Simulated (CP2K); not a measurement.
**CH5BN2 (SMILES [H]/N=C/BN): GFN2-xTB**

Aim: the energy difference between two shapes of CH5BN2 at GFN2-xTB, from 2 runs. 

The calculation is run with CP2K 2026.2.

1 further run of the same task is left out (set aside as unsound or not needed).

### Step 1. Starting point

CH5BN2 has 9 atoms, charge 0, and is taken as a singlet. SMILES: `[H]/N=C/BN`. The coordinates come from a GFN2-xTB relaxation. This is one conformer, not always the lowest.

Bond lengths: N1–C2 1.262 Å, C2–B3 1.578 Å, B3–N4 1.379 Å, N1–H5 1.022 Å, C2–H6 1.109 Å, B3–H7 1.167 Å, N4–H8 1.006 Å, N4–H9 1.008 Å. Angles: N1–C2–B3 121.8°, C2–B3–N4 117.7°, N1–C2–H6 121.2°, B3–C2–H6 117.0°, C2–N1–H5 116.0°, C2–B3–H7 121.9°, N4–B3–H7 120.4°, B3–N4–H8 124.0°, B3–N4–H9 123.4°, H8–N4–H9 112.6°.

### Step 2. A single-point energy at GFN2-xTB

molecule.xyz

```xyz
9

N     -0.031990     1.283580    -1.629630
C     -0.230510     0.771990    -0.493260
B      0.410700    -0.609200    -0.078590
N      0.114120    -1.102320     1.174700
H     -0.490000     2.180810    -1.804170
H     -0.867470     1.277500     0.261450
H      1.113110    -1.203260    -0.796630
H      0.468740    -1.971880     1.536500
H     -0.486690    -0.627240     1.829640
```

calc.inp

```
&GLOBAL
  PROJECT calc
  RUN_TYPE ENERGY
  PRINT_LEVEL MEDIUM
&END GLOBAL
&FORCE_EVAL
  METHOD Quickstep
  &DFT
    &QS
      METHOD XTB
      EPS_DEFAULT 1.0E-10
      &XTB
        GFN_TYPE TBLITE
        &TBLITE
          METHOD GFN2
        &END TBLITE
        CHECK_ATOMIC_CHARGES F
      &END XTB
    &END QS
    &POISSON
      PERIODIC NONE
      POISSON_SOLVER ANALYTIC
    &END POISSON
    &SCF
      SCF_GUESS ATOMIC
      EPS_SCF 1.0E-07
      MAX_SCF 150
      ADDED_MOS 4
      &DIAGONALIZATION
        ALGORITHM STANDARD
      &END DIAGONALIZATION
      &MIXING
        METHOD DIRECT_P_MIXING
        ALPHA 0.4
      &END MIXING
      &SMEAR ON
        METHOD FERMI_DIRAC
        ELECTRONIC_TEMPERATURE [K] 300
      &END SMEAR
    &END SCF
    &PRINT
      &MOMENTS
        PERIODIC F
        REFERENCE COM
        MAX_MOMENT 1
      &END MOMENTS
      &MO ON
        ENERGIES T
        OCCUPATION_NUMBERS T
        NDIGITS 6
        &EACH
          QS_SCF 0
        &END EACH
        ADD_LAST NUMERIC
      &END MO
      &HIRSHFELD OFF
      &END HIRSHFELD
    &END PRINT
  &END DFT
  &SUBSYS
    # box in angstrom
    &CELL
      ABC 10 12.2 11.6
      PERIODIC NONE
    &END CELL
    &TOPOLOGY
      COORD_FILE_NAME molecule.xyz
      COORD_FILE_FORMAT XYZ
      &CENTER_COORDINATES
      &END CENTER_COORDINATES
    &END TOPOLOGY
  &END SUBSYS
&END FORCE_EVAL
```

On the command line:

```bash
$ OMP_NUM_THREADS=1 cp2k.psmp calc.inp > calc.out
```

Output:

```text
CP2K| version string:                                       CP2K version 2026.2
[...]
 GLOBAL| Method name                                                        CP2K
[...]
 GLOBAL| Run type                                                         ENERGY
[...]
                             - Atoms:                                          9
[...]
                             - Spherical basis functions:                     21
[...]
 Number of electrons:                                                         22
[...]
  *** SCF run converged in    16 steps ***
[...]
  Fermi energy:                                                -0.28937123074459
[...]
 TB_DIPOLE| Moment [Debye]         -0.32975740      -1.20479963       2.27915968
 TB_DIPOLE| Derivative [a.u.]       0.00000000       0.00000000       0.00000000
[...]
 ENERGY| Total FORCE_EVAL ( QS ) energy [hartree]            -11.738763690723863
[...]
```

It took 0.42 s on 1 thread of Arm Neoverse N1, shared host; peak memory 0.14 GiB.

### Step 3. The distorted shape

molecule.xyz

```xyz
9

N      0.011151     1.223021    -1.642977
C     -0.137050     0.902976    -0.509408
B      0.480072    -0.479756     0.038368
N      0.112462    -0.883664     1.264581
H     -0.630680     2.199549    -1.872402
H     -0.821783     1.307871     0.238017
H      1.016433    -1.203149    -0.987922
H      0.478892    -2.048864     1.421006
H     -0.611197    -0.685069     1.942765
```

mol.inp

```
&FORCE_EVAL
 METHOD Quickstep
 &DFT
  &QS
   METHOD XTB
   EPS_DEFAULT 1.0E-10
   &XTB
    GFN_TYPE TBLITE
    &TBLITE
     METHOD GFN2
    &END
    CHECK_ATOMIC_CHARGES F
   &END
  &END
  &POISSON
   PERIODIC NONE
   POISSON_SOLVER ANALYTIC
  &END
  &SCF
   SCF_GUESS ATOMIC
   EPS_SCF 1.0E-07
   MAX_SCF 150
   ADDED_MOS 4
   &DIAGONALIZATION
    ALGORITHM STANDARD
   &END
   &MIXING
    METHOD DIRECT_P_MIXING
    ALPHA 0.4
   &END
   &SMEAR ON
    METHOD FERMI_DIRAC
    ELECTRONIC_TEMPERATURE [K] 300
   &END
  &END
  &PRINT
   &MOMENTS
    PERIODIC F
    REFERENCE COM
    MAX_MOMENT 1
   &END
   &MO ON
    ENERGIES T
    OCCUPATION_NUMBERS T
    NDIGITS 6
    &EACH
     QS_SCF 0
    &END
    ADD_LAST NUMERIC
   &END
   &HIRSHFELD OFF
   &END
  &END
 &END
 &SUBSYS
  &CELL
   ABC 9.8 12.2 11.8
   PERIODIC NONE
  &END
  &TOPOLOGY
   COORD_FILE_NAME molecule.xyz
   COORD_FILE_FORMAT XYZ
   &CENTER_COORDINATES
   &END
  &END
 &END
&END

&GLOBAL
 PROJECT mol
 RUN_TYPE ENERGY
 PRINT_LEVEL MEDIUM
&END
```

On the command line:

```bash
$ OMP_NUM_THREADS=1 cp2k.psmp mol.inp > mol.out
```

Output:

```text
CP2K| version string:                                       CP2K version 2026.2
[...]
 GLOBAL| Method name                                                        CP2K
[...]
 GLOBAL| Run type                                                         ENERGY
[...]
                             - Atoms:                                          9
[...]
                             - Spherical basis functions:                     21
[...]
 Number of electrons:                                                         22
[...]
  *** SCF run converged in    17 steps ***
[...]
  Fermi energy:                                                -0.27289191336599
[...]
 TB_DIPOLE| Moment [Debye]         -0.53660886      -1.30313299       2.66561045
 TB_DIPOLE| Derivative [a.u.]       0.00000000       0.00000000       0.00000000
[...]
 ENERGY| Total FORCE_EVAL ( QS ) energy [hartree]            -11.668069617093522
[...]
```

It took 0.42 s on 1 thread of Arm Neoverse N1, shared host; peak memory 0.14 GiB.

### Step 4. What came out

At GFN2-xTB:

```
                                                  quantity         value
                                 first shape: total energy  -11.73876 Eh
    first shape: dipole moment (from atomic charges alone)        2.60 D
                                  first shape: HOMO energy      -9.57 eV
                                  first shape: LUMO energy      -6.98 eV
                                first shape: HOMO–LUMO gap       2.59 eV
                             distorted shape: total energy  -11.66807 Eh
distorted shape: dipole moment (from atomic charges alone)        3.02 D
                              distorted shape: HOMO energy      -9.54 eV
                              distorted shape: LUMO energy      -6.53 eV
                            distorted shape: HOMO–LUMO gap       3.01 eV
                    energy change with the atoms displaced      1.924 eV
```

In words: With the atoms displaced the energy rises by 1.92 eV (44 kcal/mol). The dipole (first shape) comes from point charges on the atoms alone, without atomic dipoles, so it is partial. The dipole (distorted shape) comes from point charges on the atoms alone, without atomic dipoles, so it is partial.
